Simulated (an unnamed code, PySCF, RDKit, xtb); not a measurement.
**CH8O2Si3: which of the isomers drawn lies lowest?**

A sample of isomers of CH8O2Si3 is drawn. Aim: find which of them has the lowest free energy at 298.15 K, then its properties. The sample is small against all isomers, and the most stable one of this formula need not be in it.

Plan: many cheap relaxations first (GFN2-xTB), then density-functional screening, relaxation at PBE-D3(BJ)/def2-SVP, vibrations (at GFN2-xTB) and a final energy. The numbers are computed, not measured.

## 1. Drawing up candidates

Isomers were taken from a list of plausible structures; this is a sample, not all of them. That gives 4 candidates.

```
label                     SMILES     spin
 c215   O=C([SiH3])O[SiH2][SiH3]  singlet
 c553     O=C[SiH2]O[SiH2][SiH3]  singlet
 c660  O=C[Si@@H]([SiH3])O[SiH3]  singlet
 c812   [SiH3][Si@@H]1CO[SiH2]O1  singlet
```

Candidates are built by distance geometry, with a force field where one applies, in up to four conformers (letters a to d).

## 2. First filter: tight binding

All 8 starts are relaxed the same way. One of them, c812a (taken from a list of plausible isomers, embedded by distance geometry and MMFF94), in full:

The input, start.xyz:

```xyz
14
c812a
C     -0.865406    -0.647029     0.916918
O     -1.582852     0.377921     0.265681
O      0.256799    -0.195979    -1.500657
Si     0.225915    -3.442298    -0.792478
Si     0.569105    -1.239816    -0.194451
Si    -1.042934     0.821982    -1.256976
H      0.313482    -4.315767     0.444709
H      1.179273    -3.967415    -1.733900
H     -1.162898    -3.626737    -1.326298
H      1.914328    -0.977102     0.351252
H     -0.398411    -0.234609     1.849841
H     -1.513254    -1.478054     1.180379
H     -2.124545     0.482837    -2.224282
H     -0.653193     2.258577    -1.263713
```

Launch:

```sh
$ xtb start.xyz --gfn 2 --opt
```

Output, shortened:

```text
* xtb version 6.7.1
[...]
          :  # basis functions                  50          :
[...]
          :  # electrons                        36          :
[...]
          :  Hamiltonian                  GFN2-xTB          :
[...]
          :  net charge                          0          :
          :  unpaired electrons                  0          :
[...]
   *** convergence criteria satisfied after 15 iterations ***
[...]
   *** GEOMETRY OPTIMIZATION CONVERGED AFTER 11 ITERATIONS ***
[...]
   *** convergence criteria satisfied after 3 iterations ***
[...]
         ::                     SUMMARY                     ::
         :::::::::::::::::::::::::::::::::::::::::::::::::::::
         :: total energy             -19.677223137147 Eh    ::
         :: gradient norm              0.000344877973 Eh/a0 ::
         :: HOMO-LUMO gap              4.215164877609 eV    ::
         ::.................................................::
         :: SCC energy               -19.827344750896 Eh    ::
         :: -> isotropic ES            0.084657870387 Eh    ::
         :: -> anisotropic ES         -0.004239789291 Eh    ::
         :: -> anisotropic XC         -0.005654812236 Eh    ::
         :: -> dispersion             -0.011157502804 Eh    ::
         :: repulsion energy           0.150121613749 Eh    ::
         :: add. restraining           0.000000000000 Eh    ::
         :: total charge              -0.000000000000 e     ::
         :::::::::::::::::::::::::::::::::::::::::::::::::::::
[...]
        18        2.0000           -0.3715821             -10.1113 (HOMO)
        19                         -0.2166777              -5.8961 (LUMO)
[...]
     #   Z          covCN         q      C6AA      α(0)
     1   6          3.701    -0.033    21.327     6.604
     2   8          1.627    -0.392    20.706     6.142
     3   8          1.539    -0.505    23.089     6.482
     4  14          3.699     0.368   100.479    19.198
     5  14          3.958     0.469    97.449    18.878
     6  14          3.966     0.605    94.177    18.558
     7   1          0.917    -0.123     6.428     3.965
     8   1          0.918    -0.100     5.575     3.693
     9   1          0.917    -0.078     4.863     3.449
    10   1          0.916    -0.084     5.051     3.515
    11   1          0.924     0.021     2.711     2.575
    12   1          0.924     0.014     2.820     2.626
    13   1          0.921    -0.084     5.043     3.512
    14   1          0.921    -0.079     4.880     3.455
[...]
     #   Z sym  total        # sym  WBO       # sym  WBO       # sym  WBO
 ---------------------------------------------------------------------------
     1   6      3.888 --     2      0.988    12      0.982    11      0.981
                             5      0.843
     2   8      2.248 --     6      1.169     1      0.988
     3   8      2.243 --     5      1.092     6      0.994
     4  14      3.635 --     7      0.904     8      0.904     9      0.895
                             5      0.820
     5  14      3.714 --     3      1.092    10      0.880     1      0.843
                             4      0.820
     6  14      3.926 --     2      1.169     3      0.994    14      0.879
                            13      0.878
     7   1      0.984 --     4      0.904
     8   1      0.990 --     4      0.904
     9   1      0.994 --     4      0.895
[...]
molecular dipole:
                 x           y           z       tot (Debye)
 q only:        0.332      -0.642       0.041
   full:        0.156      -0.211       0.228       0.884
molecular quadrupole (traceless):
[...]
          | TOTAL ENERGY              -19.677223137147 Eh   |
          | GRADIENT NORM               0.000344877973 Eh/α |
          | HOMO-LUMO GAP               4.215164877609 eV   |
           -------------------------------------------------
[...]
```

## 3. Distinct minima at GFN2-xTB

8 of the 8 relaxations converged; 1 ended on a minimum already found. 7 distinct structures remain:

```
label  start               SMILES after     spin  energy (kcal/mol)
c812a  drawn   [SiH3][Si@@H]1CO[SiH2]O1  singlet                0.0
c660a  drawn  O=C[Si@@H]([SiH3])O[SiH3]  singlet               48.9
c660c  drawn  O=C[Si@@H]([SiH3])O[SiH3]  singlet               49.1
c553a  drawn     O=C[SiH2]O[SiH2][SiH3]  singlet               49.3
c553b  drawn     O=C[SiH2]O[SiH2][SiH3]  singlet               49.3
c553c  drawn     O=C[SiH2]O[SiH2][SiH3]  singlet               50.7
c215a  drawn   O=C([SiH3])O[SiH2][SiH3]  singlet               56.5
```

## 4. Single points on the low minima

A choice of the minima (the low ones first, few conformers of a pattern, up to a cap) and the lowest that fell apart get a single point at r2SCAN-D4/def2-SVP on the tight-binding geometry, and one at HF/STO-3G for comparison. The lowest singlets are also tried as triplets at the same geometry (label ending in t). The first, c812a:

The input, input.yaml:

```yaml
crystal:
  periodic: [false, false, false]
  atoms:
    - {symbol: C, position_ang: [-0.854618, -0.577248, 0.998928]}
    - {symbol: O, position_ang: [-1.536513, 0.432241, 0.277925]}
    - {symbol: O, position_ang: [0.168807, -0.307111, -1.431854]}
    - {symbol: Si, position_ang: [0.207337, -3.461699, -0.840367]}
    - {symbol: Si, position_ang: [0.515522, -1.288727, -0.170811]}
    - {symbol: Si, position_ang: [-1.050990, 0.776236, -1.232679]}
    - {symbol: H, position_ang: [0.372178, -4.360547, 0.309321]}
    - {symbol: H, position_ang: [1.191659, -3.892298, -1.838270]}
    - {symbol: H, position_ang: [-1.111366, -3.767436, -1.411092]}
    - {symbol: H, position_ang: [1.813100, -0.816963, 0.335924]}
    - {symbol: H, position_ang: [-0.454802, -0.124798, 1.911552]}
    - {symbol: H, position_ang: [-1.595912, -1.322364, 1.306695]}
    - {symbol: H, position_ang: [-2.079842, 0.423098, -2.194636]}
    - {symbol: H, position_ang: [-0.469150, 2.104126, -1.304611]}
basis:
  gaussian:
    orbitals: def2-SVP
hamiltonian:
  xc: {name: r2SCAN}
  dispersion: d4
scf:
  lower_state_search: off
```

Launch:

```sh
$ dft run input.yaml --threads 4 --pin off --max-ram 7830MiB --events-out events.jsonl --progress --plain --runs-dir runs
```

Output, shortened:

```text
Warning: RAYON_NUM_THREADS=4 ignored (pool sized by the plan → 4); use --threads N
Functional definition: r2SCAN
  name "r2SCAN"
[...]
1496 factors; their error is unknown
[...]
mean field -28880.18082293 eV, -1061.3270695531 hartree, gradient 9.3e-6 eV, S^2 0.000000; 0 other end points of the search recorded, 0 dependent functions left out
reference -28880.18083575 eV, -1061.3270700240 hartree; 36, 36 occupied and 100, 100 virtual orbitals, 1496 factors
Total energy: -28880.28013645 eV, -1061.3307192577 hartree
Checks for a lower state left out: stability, starts, cluster_reference, orbital_swaps, neighbouring_geometries, increment
```

Run time: 1.9 s. Hardware: 4 threads of Arm Neoverse V1, shared host; peak memory 0.18 GiB.

Relative energies in kcal/mol, each column from its lowest structure that stays in one piece:

```
 label                     SMILES     spin  GFN2-xTB  HF/STO-3G  r2SCAN-D4/def2-SVP
 c812a   [SiH3][Si@@H]1CO[SiH2]O1  singlet       0.0        0.0                 0.0
 c660a  O=C[Si@@H]([SiH3])O[SiH3]  singlet      48.9       46.9                33.9
 c553a     O=C[SiH2]O[SiH2][SiH3]  singlet      49.3       48.3                34.7
 c660c  O=C[Si@@H]([SiH3])O[SiH3]  singlet      49.1       48.9                35.9
c660at  O=C[Si@@H]([SiH3])O[SiH3]  triplet         –          –                89.0
c553at     O=C[SiH2]O[SiH2][SiH3]  triplet         –          –                90.4
c812at   [SiH3][Si@@H]1CO[SiH2]O1  triplet         –          –               122.9
```

## 5. Relaxing the best candidates

3 candidates are relaxed at PBE-D3(BJ)/def2-SVP (chosen among the lowest in one piece). The first, c812a:

Changes to input.yaml since step 4:

```diff
@@ -18,8 +18,6 @@
 basis:
-  gaussian:
-    orbitals: def2-SVP
-hamiltonian:
-  xc: {name: r2SCAN}
-  dispersion: d4
-scf:
-  lower_state_search: off
+  gaussian: {orbitals: def2-SVP}
+magnetization: {spin_polarized: false, initial_magnetization: 0}
+hamiltonian: {xc: {name: PBE}, dispersion: d3bj}
+scf: {lower_state_search: off}
+relax: {f_tol: 0.006}
```

Launch:

```sh
$ dft run input.yaml --threads 4 --pin off --max-ram 7830MiB --events-out events.jsonl --progress --plain --runs-dir runs
```

Output, shortened:

```text
Warning: RAYON_NUM_THREADS=4 ignored (pool sized by the plan → 4); use --threads N
[...]
Functional definition: PBE
  name "PBE"
[...]
1496 factors; their error is unknown
[...]
mean field -28866.50232374 eV, -1060.8243939795 hartree, gradient 1.9e-6 eV, S^2 0.000000; 0 other end points of the search recorded, 0 dependent functions left out
[...]
reference -28866.50236774 eV, -1060.8243955966 hartree; 36, 36 occupied and 100, 100 virtual orbitals, 1496 factors
relax step   1: F+E_penalty+E_count = -28866.88004493 eV  Δ(F+E_penalty+E_count) = +0.000e0 eV  max|allowed force component| = 2.028e0 eV/Å  Δτ_max = 0.0000 Å  (19 SCF iters, accepted)
[...]
relax step   5: F+E_penalty+E_count = -28867.34834649 eV  Δ(F+E_penalty+E_count) = -3.265e-3 eV  max|allowed force component| = 3.384e-2 eV/Å  Δτ_max = 0.0258 Å  (20 SCF iters, accepted)
[...]
Atom 5 at    -1.036571     0.858488    -1.252045 Å, force    -0.002857     0.002311    -0.001474 eV/Å
Atom 6 at     0.492829    -4.395306     0.437763 Å, force    -0.000728    -0.001015    -0.002409 eV/Å
Atom 7 at     1.256096    -3.940886    -1.843254 Å, force    -0.000703    -0.000777     0.000901 eV/Å
Atom 8 at    -1.127323    -3.775216    -1.287256 Å, force     0.001886    -0.002132    -0.000190 eV/Å
Atom 9 at     1.882599    -0.976179     0.336561 Å, force     0.000524     0.002083     0.000870 eV/Å
Atom 10 at    -0.521441    -0.388151     1.995518 Å, force    -0.000036    -0.001495    -0.002621 eV/Å
Atom 11 at    -1.731310    -1.333378     1.076072 Å, force     0.004080     0.000961    -0.000496 eV/Å
Atom 12 at    -2.218791     0.561958    -2.128859 Å, force     0.001132     0.000737     0.000505 eV/Å
Atom 13 at    -0.563657     2.264569    -1.455984 Å, force     0.000633    -0.000780    -0.000057 eV/Å
Dipole moment:     0.000623    -0.145420     0.147270 e Å
Checks for a lower state left out: stability, starts, cluster_reference, orbital_swaps, neighbouring_geometries, increment
```

It took 24 s on 4 threads of Arm Neoverse V1, shared host; peak memory 0.18 GiB.

Energy change by step (eV): 0.0000, -0.3915, -0.4580, -0.4650, -0.4683, -0.4686, -0.4687, -0.4688, -0.4688, -0.4689, -0.4691, -0.4690, -0.4693, -0.4698, -0.4703, -0.4712, -0.4715, -0.4716, -0.4716.

After the run. Bond lengths: C1–O2 1.435 Å, C1–Si5 1.944 Å, O3–Si5 1.705 Å, Si4–Si5 2.351 Å, O2–Si6 1.691 Å, O3–Si6 1.689 Å, Si4–H7 1.508 Å, Si4–H8 1.505 Å, Si4–H9 1.506 Å, Si5–H10 1.507 Å, C1–H11 1.112 Å, C1–H12 1.115 Å, Si6–H13 1.501 Å, Si6–H14 1.497 Å. Some angles: C1–O2–Si6 116.6°, O2–C1–Si5 106.8°, C1–Si5–O3 97.9°, C1–Si5–Si4 114.2°, O3–Si5–Si4 110.4°, Si5–O3–Si6 113.1°, O2–Si6–O3 102.5°, O2–C1–H11 109.0°, O2–C1–H12 110.4°, Si5–C1–H11 112.0°.

## 6. After refinement

```
label     spin  r2SCAN-D4/def2-SVP (kcal/mol)  PBE-D3(BJ)/def2-SVP, relaxed (kcal/mol)  time
c812a  singlet                            0.0                                      0.0  24 s
c660a  singlet                           33.9                                     33.0  14 s
c553a  singlet                           34.7                                     33.8  12 s
```

c812a: Bond lengths: C1–O2 1.435 Å, C1–Si5 1.944 Å, O3–Si5 1.705 Å, Si4–Si5 2.351 Å, O2–Si6 1.691 Å, O3–Si6 1.689 Å, Si4–H7 1.508 Å, Si4–H8 1.505 Å, Si4–H9 1.506 Å, Si5–H10 1.507 Å, C1–H11 1.112 Å, C1–H12 1.115 Å, Si6–H13 1.501 Å, Si6–H14 1.497 Å. Some angles: C1–O2–Si6 116.6°, O2–C1–Si5 106.8°, C1–Si5–O3 97.9°, C1–Si5–Si4 114.2°, O3–Si5–Si4 110.4°, Si5–O3–Si6 113.1°, O2–Si6–O3 102.5°, O2–C1–H11 109.0°, O2–C1–H12 110.4°, Si5–C1–H11 112.0°.

c660a: Bond lengths: C1–O2 1.222 Å, C1–Si4 1.942 Å, O3–Si4 1.667 Å, Si4–Si5 2.358 Å, O3–Si6 1.689 Å, C1–H7 1.137 Å, Si4–H8 1.507 Å, Si5–H9 1.507 Å, Si5–H10 1.505 Å, Si5–H11 1.505 Å, Si6–H12 1.501 Å, Si6–H13 1.502 Å, Si6–H14 1.503 Å. Some angles: O2–C1–Si4 118.8°, C1–Si4–O3 105.8°, C1–Si4–Si5 109.8°, O3–Si4–Si5 111.1°, Si4–O3–Si6 138.9°, O2–C1–H7 120.0°, Si4–C1–H7 121.2°, C1–Si4–H8 108.8°, O3–Si4–H8 110.6°, Si5–Si4–H8 110.6°.

c553a: Bond lengths: C1–O2 1.222 Å, C1–Si4 1.941 Å, O3–Si4 1.659 Å, O3–Si5 1.695 Å, Si5–Si6 2.355 Å, C1–H7 1.137 Å, Si4–H8 1.505 Å, Si4–H9 1.504 Å, Si5–H10 1.507 Å, Si5–H11 1.504 Å, Si6–H12 1.508 Å, Si6–H13 1.508 Å, Si6–H14 1.503 Å. Some angles: O2–C1–Si4 119.1°, C1–Si4–O3 106.1°, Si4–O3–Si5 140.5°, O3–Si5–Si6 111.8°, O2–C1–H7 119.7°, Si4–C1–H7 121.1°, C1–Si4–H8 109.0°, C1–Si4–H9 109.5°, O3–Si4–H8 111.4°, O3–Si4–H9 111.5°.

## 7. Vibrations and thermal terms

The lowest few in one piece go on as finalists. In this search the thermal terms come from GFN2-xTB at its own nearest minimum. The first, c812a:

The input, start.xyz:

```xyz
14
c812a
C     -0.897910    -0.599931     0.971193
O     -1.375861     0.620342     0.387031
O      0.182020    -0.274120    -1.542714
Si     0.270861    -3.535650    -0.780785
Si     0.503869    -1.270029    -0.197217
Si    -1.036571     0.858488    -1.252045
H      0.492829    -4.395306     0.437763
H      1.256096    -3.940886    -1.843254
H     -1.127323    -3.775216    -1.287256
H      1.882599    -0.976179     0.336561
H     -0.521441    -0.388151     1.995518
H     -1.731310    -1.333378     1.076072
H     -2.218791     0.561958    -2.128859
H     -0.563657     2.264569    -1.455984
```

Launch:

```sh
$ xtb start.xyz --gfn 2 --ohess tight
```

Output, shortened:

```text
* xtb version 6.7.1
[...]
          :  # basis functions                  50          :
[...]
          :  # electrons                        36          :
[...]
          :  Hamiltonian                  GFN2-xTB          :
[...]
          :  net charge                          0          :
          :  unpaired electrons                  0          :
[...]
   *** convergence criteria satisfied after 15 iterations ***
[...]
   *** GEOMETRY OPTIMIZATION CONVERGED AFTER 19 ITERATIONS ***
[...]
   *** convergence criteria satisfied after 3 iterations ***
[...]
         ::                     SUMMARY                     ::
         :::::::::::::::::::::::::::::::::::::::::::::::::::::
         :: total energy             -19.677251537224 Eh    ::
         :: gradient norm              0.000158536333 Eh/a0 ::
         :: HOMO-LUMO gap              4.209335945798 eV    ::
         ::.................................................::
         :: SCC energy               -19.827430593082 Eh    ::
         :: -> isotropic ES            0.084703111794 Eh    ::
         :: -> anisotropic ES         -0.004302578232 Eh    ::
         :: -> anisotropic XC         -0.005746669638 Eh    ::
         :: -> dispersion             -0.011157779531 Eh    ::
         :: repulsion energy           0.150179055858 Eh    ::
         :: add. restraining           0.000000000000 Eh    ::
         :: total charge               0.000000000000 e     ::
         :::::::::::::::::::::::::::::::::::::::::::::::::::::
[...]
        18        2.0000           -0.3715359             -10.1100 (HOMO)
        19                         -0.2168455              -5.9007 (LUMO)
[...]
molecular dipole:
                 x           y           z       tot (Debye)
 q only:        0.330      -0.642       0.047
   full:        0.152      -0.210       0.231       0.883
molecular quadrupole (traceless):
[...]
          | TOTAL ENERGY              -19.677251537229 Eh   |
          | TOTAL ENTHALPY            -19.581936920907 Eh   |
          | TOTAL FREE ENERGY         -19.626975700280 Eh   |
          | GRADIENT NORM               0.000158573235 Eh/α |
[...]
```

## 8. Thermal terms of the finalists

As xtb prints them, at 298.15 K, with its own treatment of low modes:

```
label                     SMILES     spin  lowest mode (cm⁻¹)  zero-point (kcal/mol)  G − E (kcal/mol)
c812a   [SiH3][Si@@H]1CO[SiH2]O1  singlet                  23                   53.3              31.5
c660a  O=C[Si@@H]([SiH3])O[SiH3]  singlet                  17                   49.3              26.1
c553a     O=C[SiH2]O[SiH2][SiH3]  singlet                 30i                   49.4              27.1
```

c553a keeps an imaginary mode, a small one that points to a nearly free motion; the harmonic terms are rough for it.

## 9. The final energy

Single points at CCSD(T)/def2-SVP + MP2/def2-TZVPP - MP2/def2-SVP on the refined geometries decide the order.

c812a, CCSD(T)/def2-SVP:

The input, input.yaml:

```yaml
crystal:
  periodic: [false, false, false]
  atoms:
    - {symbol: C, position_ang: [-0.897910, -0.599931, 0.971193]}
    - {symbol: O, position_ang: [-1.375861, 0.620342, 0.387031]}
    - {symbol: O, position_ang: [0.182020, -0.274120, -1.542714]}
    - {symbol: Si, position_ang: [0.270861, -3.535650, -0.780785]}
    - {symbol: Si, position_ang: [0.503869, -1.270029, -0.197217]}
    - {symbol: Si, position_ang: [-1.036571, 0.858488, -1.252045]}
    - {symbol: H, position_ang: [0.492829, -4.395306, 0.437763]}
    - {symbol: H, position_ang: [1.256096, -3.940886, -1.843254]}
    - {symbol: H, position_ang: [-1.127323, -3.775216, -1.287256]}
    - {symbol: H, position_ang: [1.882599, -0.976179, 0.336561]}
    - {symbol: H, position_ang: [-0.521441, -0.388151, 1.995518]}
    - {symbol: H, position_ang: [-1.731310, -1.333378, 1.076072]}
    - {symbol: H, position_ang: [-2.218791, 0.561958, -2.128859]}
    - {symbol: H, position_ang: [-0.563657, 2.264569, -1.455984]}
basis:
  gaussian:
    orbitals: def2-SVP
correlation:
  method: ccsd_t
  frozen_orbitals: {Si: 5, O: 1, C: 1, H: 0}
```

Launch:

```sh
$ dft run input.yaml --threads 4 --pin off --max-ram 7830MiB --events-out events.jsonl --progress --plain --runs-dir runs
```

Output, shortened:

```text
Warning: RAYON_NUM_THREADS=4 ignored (pool sized by the plan → 4); use --threads N
Functional definition: HF
  name "HF"
[...]
1314 factors; integrals over basis functions are off by at most 1.1e-3 eV
[...]
mean field -28809.43085739 eV, -1058.7270562756 hartree, gradient 1.5e-6 eV, S^2 0.000000; 0 other end points of the search recorded, 0 dependent functions left out
18 core orbitals not correlated: weight in the atoms' cores, before any rotation towards them, 1.000 or more for the frozen orbitals, at most 0.000 for the correlated occupied ones
reference -28809.43085739 eV, -1058.7270562756 hartree; 18, 18 occupied and 100, 100 virtual orbitals, 1314 factors
second order -21.51050334 eV of doubles, -0.00000000 eV of singles
cycle   1  -22.49750260 eV  change   -9.9e-1 eV  update   1.2e-1
[...]
cycle   9  -23.35593365 eV  change   -3.2e-5 eV  update   3.4e-5
perturbative correction -0.64254969 eV, -0.0236132655 hartree
Total energy: -28833.42934073 eV, -1059.6089842714 hartree
```

Run time: 14 s. Hardware: 4 threads of Arm Neoverse V1, shared host; peak memory 0.88 GiB.

## 10. c812a at MP2/def2-TZVPP

Changes to input.yaml since step 9:

```diff
@@ -18,6 +18,3 @@
 basis:
-  gaussian:
-    orbitals: def2-SVP
-correlation:
-  method: ccsd_t
-  frozen_orbitals: {Si: 5, O: 1, C: 1, H: 0}
+  gaussian: {orbitals: def2-TZVPP}
+correlation: {method: mp2, frozen_orbitals: {Si: 5, O: 1, C: 1, H: 0}}
```

Launch:

```sh
$ dft run input.yaml --threads 4 --pin off --max-ram 7830MiB --events-out events.jsonl --progress --plain --runs-dir runs
```

Output:

```text
Warning: RAYON_NUM_THREADS=4 ignored (pool sized by the plan → 4); use --threads N
[... 2 set-up lines as earlier in the session ...]
  exchange = exact_x
  correlation = 0
1931 factors; integrals over basis functions are off by at most 1.1e-3 eV
mean field evaluation 1: about -28818.6775 eV, gradient 4.8e1 eV
mean field evaluation 2: about -28819.1192 eV, gradient 4.9e1 eV
mean field evaluation 4: about -28824.4165 eV, gradient 4.9e0 eV
mean field evaluation 8: about -28824.5267 eV, gradient 3.3e-1 eV
mean field -28824.52714205 eV, -1059.2818345041 hartree, gradient 7.8e-6 eV, S^2 0.000000; 0 other end points of the search recorded, 0 dependent functions left out
18 core orbitals not correlated: weight in the atoms' cores, before any rotation towards them, 1.000 or more for the frozen orbitals, at most 0.000 for the correlated occupied ones
reference -28824.52714205 eV, -1059.2818345041 hartree; 18, 18 occupied and 295, 295 virtual orbitals, 1931 factors
second order -27.20350639 eV of doubles, -0.00000000 eV of singles
Total energy: -28851.73064844 eV, -1060.2815449248 hartree
```

Run time: 7.5 s. Hardware: 4 threads of Arm Neoverse V1, shared host; peak memory 1.1 GiB.

(Continued in part 2 of 2.)
